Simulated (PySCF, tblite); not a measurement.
**C₃HB₂F₅: geometry, infrared bands and NMR shifts**

Aim: predict the infrared bands and NMR shifts of C₃HB₂F₅ (`FB(F)C1=C(F)[C@H]1B(F)F`).

Programs: tblite 0.8.0 and PySCF 2.14.0, with density-fitted response routines of our own. Each step states its level of theory. These are calculated values for one molecule in the gas phase, unless marked as measured. Atoms are numbered from 0 throughout.

### 1 Starting geometry

11 atoms, charge 0, multiplicity 1; geometry from: force field or distance geometry start.

Bonds of the start (Å): F0–B1 1.48, B1–F2 1.45, B1–C3 1.56, C3–C4 1.33, C4–F5 1.37, C4–C6 1.48, C6–B7 1.59, B7–F8 1.44, B7–F9 1.47, C6–C3 1.49, C6–H10 1.10.

### 2 Relaxing the molecule with GFN2-xTB

What the job is given:

```
{"job": {"kind": "relax", "xc": "GFN2-xTB", "basis": "xTB"}, "charge": 0, "multiplicity": 1}
F      2.795600    -0.683400     1.163600
B      2.092400     0.420200     0.475500
F      2.852600     0.982600    -0.627800
C      0.528900     0.404000     0.415800
C     -0.549300     1.169600     0.280300
F     -1.154800     2.383200     0.077400
C     -0.796400    -0.279500     0.461100
B     -1.214100    -1.075700    -0.844700
F     -1.290600    -0.385500    -2.110900
F     -2.085400    -2.256600    -0.735100
H     -1.173400    -0.676400     1.418700
```

On the command line:

```console
$ OMP_NUM_THREADS=1 python probes_run.py task.json out
```

The driver reads the jobs from task.json and runs them one after another.

The program printed:

```text
step      E/eV     max force
  0    -900.46288    3.938
  1    -901.70996    2.663
  2    -901.87357    4.732
  3    -902.29917    1.496
  4    -902.35549    0.639
  5    -902.39479    0.384
  6    -902.40120    0.313
  7    -902.40989    0.234
  8    -902.41595    0.277
  9    -902.42203    0.308
 10    -902.42857    0.275
 11    -902.43473    0.253
 12    -902.44013    0.213
 13    -902.44474    0.211
 14    -902.44906    0.198
 15    -902.45300    0.195
 16    -902.45618    0.183
 17    -902.45883    0.186
 18    -902.46126    0.154
 19    -902.46340    0.122
 20    -902.46511    0.124
 21    -902.46668    0.110
 22    -902.46871    0.138
 23    -902.47172    0.168
 24    -902.47576    0.213
 25    -902.48013    0.202
 26    -902.48348    0.139
 27    -902.48548    0.101
 28    -902.48698    0.103
 29    -902.48831    0.084
 30    -902.48962    0.120
 31    -902.49067    0.104
 32    -902.49184    0.115
 33    -902.49295    0.109
 34    -902.49452    0.106
 35    -902.49594    0.124
 36    -902.49811    0.139
 37    -902.49998    0.123
 38    -902.50165    0.132
 39    -902.50330    0.144
 40    -902.50587    0.174
 41    -902.50819    0.175
 42    -902.51035    0.127
 43    -902.51152    0.100
 44    -902.51408    0.131
 45    -902.51519    0.109
 46    -902.51665    0.138
 47    -902.51731    0.088
 48    -902.51765    0.036
 49    -902.51779    0.045
 50    -902.51793    0.042
 51    -902.51807    0.042
 52    -902.51821    0.032
 53    -902.51836    0.028
 54    -902.51846    0.026
 55    -902.51859    0.025
 56    -902.51872    0.027
 57    -902.51887    0.028
 58    -902.51902    0.026
 59    -902.51916    0.026
 60    -902.51927    0.031
 61    -902.51938    0.027
 62    -902.51949    0.021
 63    -902.51958    0.018
 64    -902.51963    0.022
 65    -902.51968    0.022
 66    -902.51975    0.023
 67    -902.51985    0.027
 68    -902.51994    0.029
 69    -902.52000    0.026
 70    -902.52005    0.020
 71    -902.52010    0.019
 72    -902.52015    0.017
 73    -902.52019    0.018
 74    -902.52023    0.019
 75    -902.52026    0.016
 76    -902.52030    0.013
 77    -902.52032    0.013
 78    -902.52034    0.017
 79    -902.52037    0.022
 80    -902.52041    0.024
 81    -902.52047    0.023
 82    -902.52053    0.021
 83    -902.52058    0.023
 84    -902.52062    0.023
 85    -902.52064    0.016
 86    -902.52064    0.005
```

Along the way: (not every step is listed)

| step | energy from step 0 (eV) | largest force (eV/Å) |
| --- | --- | --- |
| 0 | 0.0000 | 3.9381 |
| 1 | -1.2471 | 2.6628 |
| 2 | -1.4107 | 4.7317 |
| 3 | -1.8363 | 1.4962 |
| 4 | -1.8926 | 0.6385 |
| 5 | -1.9319 | 0.3844 |
| 6 | -1.9383 | 0.3133 |
| 7 | -1.9470 | 0.2337 |
| 8 | -1.9531 | 0.2769 |
| 15 | -1.9901 | 0.1952 |
| 22 | -2.0058 | 0.1382 |
| 29 | -2.0254 | 0.0845 |
| 36 | -2.0352 | 0.1391 |
| 43 | -2.0486 | 0.0999 |
| 50 | -2.0550 | 0.0424 |
| 57 | -2.0560 | 0.0276 |
| 64 | -2.0567 | 0.0216 |
| 71 | -2.0572 | 0.0191 |
| 78 | -2.0575 | 0.0173 |
| 81 | -2.0576 | 0.0232 |
| 82 | -2.0576 | 0.0206 |
| 83 | -2.0577 | 0.0227 |
| 84 | -2.0577 | 0.0234 |
| 85 | -2.0578 | 0.0157 |
| 86 | -2.0578 | 0.0054 |

Close pairs (by a distance rule), those that changed most:

| bond | before (Å) | after (Å) | change (Å) |
| --- | --- | --- | --- |
| F0–B1 | 1.478 | 1.314 | -0.164 |
| B7–F9 | 1.472 | 1.314 | -0.157 |
| B1–F2 | 1.453 | 1.315 | -0.138 |
| B7–F8 | 1.444 | 1.317 | -0.127 |
| C3–C6 | 1.492 | 1.576 | +0.085 |
| C4–F5 | 1.371 | 1.298 | -0.073 |
| B1–C3 | 1.565 | 1.520 | -0.045 |
| C6–B7 | 1.585 | 1.556 | -0.030 |

The next job starts from the end point, and lists it.

### 3 Vibrational analysis with GFN2-xTB

What the job is given:

```
{"job": {"kind": "ir", "xc": "GFN2-xTB", "basis": "xTB"}, "charge": 0, "multiplicity": 1}
F      2.598569    -0.887607     0.441252
B      2.053773     0.298122     0.284182
F      2.898410     1.289120     0.099346
C      0.549967     0.515107     0.319384
C     -0.534337     1.229859     0.242036
F     -1.129743     2.376862     0.121211
C     -0.842246    -0.217011     0.423565
B     -1.334709    -1.093591    -0.763639
F     -0.992915    -0.842052    -2.010438
F     -2.114280    -2.139519    -0.603683
H     -1.147063    -0.526620     1.420822
```

The program printed:

```text
mode    cm-1     km/mol
  1      38.0      0.06
  2      46.7      0.15
  3      53.5      1.19
  4      99.8      3.47
  5     112.2      2.08
  6     203.9      3.02
  7     281.6      2.86
  8     315.1      7.53
  9     383.5     10.08
 10     407.5     29.85
 11     447.1     26.56
 12     502.1      7.04
 13     540.4    108.07
 14     601.9     91.85
 15     645.0     20.64
 16     717.2      7.51
 17     783.9      1.71
 18    1021.9      8.94
 19    1074.1    304.90
 20    1178.5    120.05
 21    1228.6    154.22
 22    1271.3    433.57
 23    1294.9    366.69
 24    1319.9    680.47
 25    1343.7    102.70
 26    1948.5    540.48
 27    2996.3     21.49
```

The strongest bands and the atoms that carry them (share of the mass-weighted mode):

| cm⁻¹ | km/mol | atoms |
| --- | --- | --- |
| 540 | 108.1 | B1 57 %, C3 17 % |
| 1074 | 304.9 | C6 22 %, C3 19 %, B1 14 %, F5 13 % |
| 1178 | 120.0 | C4 31 %, C6 23 %, H10 15 %, C3 13 % |
| 1229 | 154.2 | H10 41 %, B7 31 %, F9 14 % |
| 1271 | 433.6 | B7 54 %, F8 15 %, C6 14 % |
| 1295 | 366.7 | B1 71 %, F2 14 %, F0 13 % |
| 1320 | 680.5 | B7 44 %, H10 21 % |
| 1948 | 540.5 | C4 55 %, C3 40 % |

### 4 NMR shieldings: PBE0/pcSseg-1

Same as in step 3 but for these lines:

```diff
@@ -1,2 +1,2 @@
-{"job": {"kind": "ir", "xc": "GFN2-xTB", "basis": "xTB"}, "charge": 0, "multiplicity": 1}
+{"job": {"kind": "nmr", "xc": "PBE0", "basis": "pcSseg-1"}, "charge": 0, "multiplicity": 1}
 F      2.598569    -0.887607     0.441252
```

Method: GIAO PBE0/pcSseg-1 NMR shielding, non-relativistic, gas phase.

The program printed:

```text
coarse grid: 11480 points
cycle   1  E = -663.0528723991  dE =  1.671e+00  |g| = 9.253e-01  |ddm| = 3.146e+00
cycle   2  E = -662.9055383487  dE =  1.473e-01  |g| = 1.355e+00  |ddm| = 1.270e+00
cycle   3  E = -663.1905677677  dE = -2.850e-01  |g| = 1.101e-01  |ddm| = 8.077e-01
cycle   4  E = -663.1924884345  dE = -1.921e-03  |g| = 7.009e-02  |ddm| = 1.422e-01
cycle   5  E = -663.1936146288  dE = -1.126e-03  |g| = 1.686e-02  |ddm| = 5.887e-02
cycle   6  E = -663.1936742197  dE = -5.959e-05  |g| = 4.020e-03  |ddm| = 1.517e-02
cycle   7  E = -663.1936772841  dE = -3.064e-06  |g| = 1.416e-03  |ddm| = 3.799e-03
final grid: 119432 points
cycle   8  E = -663.2749934636  dE = -9.023e-05  |g| = 6.544e-03  |ddm| = 2.463e-02
cycle   9  E = -663.2749872554  dE =  6.208e-06  |g| = 8.945e-03  |ddm| = 1.037e-02
cycle  10  E = -663.2750013130  dE = -1.406e-05  |g| = 1.053e-03  |ddm| = 6.426e-03
cycle  11  E = -663.2750014552  dE = -1.422e-07  |g| = 3.244e-04  |ddm| = 9.224e-04
cycle  12  E = -663.2750014699  dE = -1.468e-08  |g| = 1.567e-04  |ddm| = 3.296e-04
cycle  13  E = -663.2750014758  dE = -5.842e-09  |g| = 3.829e-05  |ddm| = 1.381e-04
cycle  14  E = -663.2750014761  dE = -3.070e-10  |g| = 8.135e-06  |ddm| = 2.786e-05
converged SCF energy = -663.2750014761

GIAO shielding tensors (ppm)
atom      isotropic    diamagn.    paramagn.     s11        s22        s33       span
  0 F      254.313     468.095    -213.782     87.667    303.726    371.547    283.880
  1 B       81.871     194.409    -112.537     73.106     81.823     90.685     17.580
  2 F      247.328     466.027    -218.699     93.242    280.082    368.659    275.418
  3 C      117.071     258.952    -141.881     27.811    149.305    174.098    146.287
  4 C       11.708     256.009    -244.301   -124.228     57.067    102.285    226.514
  5 F      267.747     470.892    -203.145     96.186    210.870    496.183    399.997
  6 C      168.091     254.191     -86.101    126.394    156.124    221.753     95.359
  7 B       74.677     193.328    -118.650     50.610     83.371     90.052     39.442
  8 F      252.214     469.799    -217.585     70.267    294.290    392.085    321.818
  9 F      238.610     466.126    -227.516     50.767    293.911    371.153    320.387
 10 H       29.874      30.742      -0.868     23.907     28.115     37.601     13.694
```

Wall time 27 s (1 thread of Arm Neoverse V1, shared host); peak memory 0.94 GiB.

Shifts follow as δ = σ(reference) − σ, with reference shieldings (ppm) from runs at the same level and on the same kind of geometry: 1H TMS 31.72, 13C TMS 186.9, 19F CFCl3 170.9, 11B BF3·OEt2 100.1. The references are single molecules in the gas phase, so shifts against H2O, NH3, PH3, H3PO4 or CFCl3 are not on the usual liquid scales and can be off by tens of ppm. Atoms listed in one row are averaged.

| atoms | environment | σ (ppm) | δ (ppm) | δ scaled to CDCl3 |
| --- | --- | --- | --- | --- |
| C4 | fully substituted alkene carbon | 11.7 | 175.2 | 169.1 |
| C3 | fully substituted alkene carbon | 117.1 | 69.9 | 66.3 |
| C6 | three-membered-ring carbon | 168.1 | 18.8 | 16.5 |
| H10 | hydrogen on a three-membered-ring carbon | 29.87 | 1.84 | 1.84 |
| F8, F9 | fluorine bonded to B | 245.4 | -74.5 | – |
| F0, F2 | fluorine bonded to B | 250.8 | -79.9 | – |
| F5 | vinylic fluorine | 267.7 | -96.8 | – |
| B7 | boron bonded to C, 2 F | 74.7 | 25.4 | – |
| B1 | boron bonded to C, 2 F | 81.9 | 18.2 | – |

The scaled column applies a straight-line fit of computed shieldings to shifts measured in CDCl3, and one for carbons that bear F (root-mean-square error 0.16 ppm for H, 1.9 ppm for C).

The run also stored atomic charges by several schemes (e):

| atoms | Mulliken | IAO | Hirshfeld | ESP fit |
| --- | --- | --- | --- | --- |
| F0, F2 | -0.28 | -0.31 | -0.14 | -0.29 |
| B1 | 0.72 | 0.71 | 0.31 | 0.75 |
| C3 | -0.31 | -0.23 | -0.10 | -0.32 |
| C4 | 0.36 | 0.38 | 0.13 | 0.31 |
| F5 | -0.18 | -0.18 | -0.02 | -0.09 |
| C6 | -0.43 | -0.32 | -0.12 | -0.36 |
| B7 | 0.80 | 0.72 | 0.31 | 0.73 |
| F8, F9 | -0.28 | -0.31 | -0.14 | -0.29 |

Mayer bond orders: F0–B1 1.13, B1–F2 1.13, B1–C3 1.00, C3–C4 1.68, C4–F5 1.08, C4–C6 1.00, C6–B7 0.94, B7–F8 1.13, B7–F9 1.13, C6–C3 0.76.

Ring of atoms C3, C4, C6: NICS(0) -31.9, NICS(1) -5.3, NICS(1)zz -11.0 ppm (means of both faces).

In rings of three or four atoms NICS is ruled by the nearby σ bonds, so it says little on aromaticity.

### 5 Outcome

```
                                                                 quantity                    value
                                strongest single infrared mode (GFN2-xTB)    1320 cm⁻¹, 680 km/mol
                                             zero-point energy (GFN2-xTB)            29.8 kcal/mol
                                   13C shifts against TMS (PBE0/pcSseg-1)    175.2, 69.9, 18.8 ppm
                                    1H shifts against TMS (PBE0/pcSseg-1)                 1.84 ppm
19F shifts against CFCl3 (PBE0/pcSseg-1, means over atoms taken as alike)  -74.5, -79.9, -96.8 ppm
                              11B shifts against BF3·OEt2 (PBE0/pcSseg-1)           25.4, 18.2 ppm
```

Over 86 steps the energy fell by 2.058 eV; of the close pairs, F0–B1 changed most, 1.478 to 1.314 Å. All 27 modes are real, so the xTB geometry is a minimum. The strongest single mode, at 1320 cm⁻¹, is spread over many atoms; the largest shares are those of B7, H10. GFN2-xTB is a fitted tight-binding method: band positions and strengths are rough. Its intensities can rank the bands wrongly. At PBE0/pcSseg-1: The widest tensor belongs to F5: span 400 ppm, with a paramagnetic part of -203 ppm.
